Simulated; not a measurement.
# CdBr2: the cost of one run

Program: an electronic-structure code. Level of theory: reference: DFT, PBE, plane waves, PAW. These are calculated values, not measurements.

5 further runs of the same task are left out: 1 for a known fault of the program, 4 that didn't finish.

### 1 The starting structure

Symmetry: Fm-3m, No. 225, cubic system. Conventional cell: a = 6.941 Å, b = 6.941 Å, c = 6.941 Å, α = 90.00°, β = 90.00°, γ = 90.00°. Around Cd (site symmetry m-3m) lie 8 Br at 3.01 Å. Br (site symmetry -43m) is surrounded by 4 Cd at 3.01 Å.

Coordinates:

```xyz
3
Lattice="0.0000 3.4704 3.4704 3.4704 0.0000 3.4704 3.4704 3.4704 0.0000" Properties=species:S:1:pos:R:3 pbc="T T T"
Cd    0.0000    0.0000    0.0000
Br    1.7352    1.7352    1.7352
Br    5.2056    5.2056    5.2056
```

### 2 Baseline

File input.yaml:

```yaml
crystal:
  lattice:
    - [0.0, 3.4704294162, 3.4704294162]
    - [3.4704294162, 0.0, 3.4704294162]
    - [3.4704294162, 3.4704294162, 0.0]
  atoms:
    - { symbol: Cd, position: [0.0, 0.0, 0.0] }
    - { symbol: Br, position: [0.25, 0.25, 0.25] }
    - { symbol: Br, position: [0.75, 0.75, 0.75] }
kpoints:
  mp_grid: { grid: [4, 4, 4] }
hamiltonian:
  xc: pbe
scf:
  occupations: { method: fixed }
  n_extra_bands: 4
output:
  forces: true
  stress: true
  eigenvalues: true
  write_density: true
  write_potential: true
  elf: true
  volumetric_format: npy
```

Run with:

```bash
> dft run input.yaml --threads 4 --pin off --max-ram 3686MiB --backend cpu --events-out ev --progress --plain --runs-dir out
```

Q: Estimate wall time and peak memory on 4 threads of an x86-64 CPU, shared host.

About 5 s, with a peak of 0.36 GiB.
